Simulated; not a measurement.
# CH8N2Sn: atomisation energy from a Python script

Wanted for CH8N2Sn: an atomisation energy. SMILES: N[CH2][SnH2][NH2].

All numbers are computed with an electronic-structure code through its Python package. Level of theory: CAM-B3LYP/def2-TZVP.

**1. Starting point**

Bond lengths: N1–C2 1.430 Å, C2–Sn3 2.117 Å, Sn3–N4 2.036 Å, N1–H5 1.112 Å, N1–H6 1.047 Å, C2–H7 1.123 Å, C2–H8 1.116 Å, Sn3–H9 1.767 Å, Sn3–H10 1.788 Å, N4–H11 1.030 Å, N4–H12 1.102 Å. Angles (14 of 18 angles, heavy atoms first): N1–C2–Sn3 107.0°, C2–Sn3–N4 112.1°, N1–C2–H7 113.2°, N1–C2–H8 112.8°, Sn3–C2–H7 108.3°, Sn3–C2–H8 107.4°, C2–N1–H5 105.1°, C2–N1–H6 109.1°, C2–Sn3–H9 110.4°, C2–Sn3–H10 110.1°, N4–Sn3–H9 108.0°, N4–Sn3–H10 109.3°, Sn3–N4–H11 107.2°, Sn3–N4–H12 103.4°.

No structure file is read: the coordinates are typed or built in the script.

**2. The script**

ch8n2sn_tae.py

```python
"""Atomisation energy of CH8N2Sn at the given geometry."""

from collections import Counter

import dft as az


def energy_of(molecule, charge=0, unpaired=0):
    calc = molecule.calculation().basis(gaussian="def2-TZVP").functional("cam_b3lyp")
    if charge:
        calc = calc.charge(charge)
    if unpaired:
        calc = calc.spin("collinear", total=unpaired)
    report = calc.run(threads=1, pin="off").report
    if report["published_state_doubts"]:
        print("  doubts:", report["published_state_doubts"])
    return report["free_energy_ev"]

geometry_ang = [
    ("N", (-1.6331, 0.4944, 0.1074)),
    ("C", (-0.4122, 1.0172, -0.4237)),
    ("Sn", (1.1594, -0.1624, 0.3635)),
    ("N", (0.9662, -2.1273, -0.1329)),
    ("H", (-2.4355, 1.1203, -0.3416)),
    ("H", (-1.697, 0.737, 1.1239)),
    ("H", (-0.2275, 2.0872, -0.1389)),
    ("H", (-0.3589, 0.945, -1.5362)),
    ("H", (2.7185, 0.4039, -0.2459)),
    ("H", (1.2154, -0.0046, 2.1439)),
    ("H", (0.8076, -2.1706, -1.1494)),
    ("H", (-0.026, -2.3954, 0.2638)),
]
geometry = az.Crystal.molecule()
for symbol, xyz in geometry_ang:
    geometry = geometry.atom(symbol, xyz)

# unpaired electrons of the ground-state atoms
unpaired = {"N": 3, "C": 2, "Sn": 2, "H": 1}
counts = Counter(site.symbol for site in geometry.cartesian_sites)
atom_energy = {s: energy_of(az.Crystal.molecule().atom(s, (0, 0, 0)), 0, unpaired[s]) for s in counts}
whole = energy_of(geometry, 0, 0)
for s, e in atom_energy.items():
    print(f"{s:2s} x{counts[s]}  {e:14.5f} eV")
print(f"CH8N2Sn: {whole:.5f} eV")
split = sum(counts[s] * e for s, e in atom_energy.items()) - whole
print(f"atomisation energy (no zero-point term): {96.485332 * split:.1f} kJ/mol, {split / sum(counts.values()):.3f} eV an atom")
```

**3. The calls as engine input**

The package turns the script's settings into the engine's input (first run):

```yaml
crystal:
  periodic: [false, false, false]
  atoms:
    - { symbol: "N", position_ang: [0.0, 0.0, 0.0] }
basis:
  gaussian:
    orbitals: def2-TZVP
hamiltonian:
  xc: cam_b3lyp
magnetization:
  spin_polarized: true
  initial_magnetization: 3.0
```

**4. Launch**

On the command line:

```sh
python ch8n2sn_tae.py
```

Log:

```text
N  x2     -1485.26905 eV
C  x1     -1029.59771 eV
Sn x1     -5829.64875 eV
H  x8       -13.57334 eV
CH8N2Sn: -9976.96954 eV
atomisation energy (no zero-point term): 3724.2 kJ/mol, 3.217 eV an atom
```

Run time: 10 s. Hardware: 1 thread of Arm Neoverse V1, shared host; peak memory 0.45 GiB.

**5. Inputs of later runs**

The engine's inputs for some of the other runs:

Run 2, against run 1:

```diff
@@ -4 +4 @@
-    - { symbol: "N", position_ang: [0.0, 0.0, 0.0] }
+    - { symbol: C, position_ang: [0.0, 0.0, 0.0] }
@@ -12 +12 @@
-  initial_magnetization: 3.0
+  initial_magnetization: 2.0
```

Run 4, against run 1:

```diff
@@ -4 +4 @@
-    - { symbol: "N", position_ang: [0.0, 0.0, 0.0] }
+    - { symbol: H, position_ang: [0.0, 0.0, 0.0] }
@@ -12 +12 @@
-  initial_magnetization: 3.0
+  initial_magnetization: 1.0
```

Run 5, against run 1:

```diff
@@ -4 +4,12 @@
-    - { symbol: "N", position_ang: [0.0, 0.0, 0.0] }
+    - { symbol: "N", position_ang: [-1.6331, 0.4944, 0.1074] }
+    - { symbol: C, position_ang: [-0.4122, 1.0172, -0.4237] }
+    - { symbol: Sn, position_ang: [1.1594, -0.1624, 0.3635] }
+    - { symbol: "N", position_ang: [0.9662, -2.1273, -0.1329] }
+    - { symbol: H, position_ang: [-2.4355, 1.1203, -0.3416] }
+    - { symbol: H, position_ang: [-1.697, 0.737, 1.1239] }
+    - { symbol: H, position_ang: [-0.2275, 2.0872, -0.1389] }
+    - { symbol: H, position_ang: [-0.3589, 0.945, -1.5362] }
+    - { symbol: H, position_ang: [2.7185, 0.4039, -0.2459] }
+    - { symbol: H, position_ang: [1.2154, -0.0046, 2.1439] }
+    - { symbol: H, position_ang: [0.8076, -2.1706, -1.1494] }
+    - { symbol: H, position_ang: [-0.026, -2.3954, 0.2638] }
@@ -10,3 +20,0 @@
-magnetization:
-  spin_polarized: true
-  initial_magnetization: 3.0
```

**6. What each run gave**

From the records of these 5 runs:

| run | system | unpaired or total moment | energy (eV) | <S²> | SCF cycles | CPU time (s) |
| --- | --- | --- | --- | --- | --- | --- |
| 1 | N | 3 | -1485.2691 | 3.75 | 11 | 0.22 |
| 2 | C | 2 | -1029.5977 | 2.00 | 12 | 0.21 |
| 3 | Sn | 2 | -5829.6488 | 2.00 | 13 | 0.78 |
| 4 | H | 1 | -13.5733 | 0.75 | 8 | 0.09 |
| 5 | CH8N2Sn | not set | -9976.9695 | 0.00 | 17 | 8.3 |

Totals carry meaning only in balanced differences at one level of theory.

**7. Results**

| quantity | value |
| --- | --- |
| atomisation energy, no zero point | 3724.2 kJ/mol |
| runs compared | 5 |

What this shows: Zero-point motion and spin-orbit terms of the atoms are left out, and both would lower it. 3724.2 kJ/mol from the electronic energies, without the zero-point term. What to keep in mind:
- The geometry is a force-field or estimated start, not a minimum of this method, and the basis set is short of its limit. All parts are taken at fixed geometry, without zero-point energy.
- def2 sets replace the cores of elements past krypton by effective core potentials.
- The spin-orbit lowering of heavy atoms is left out.
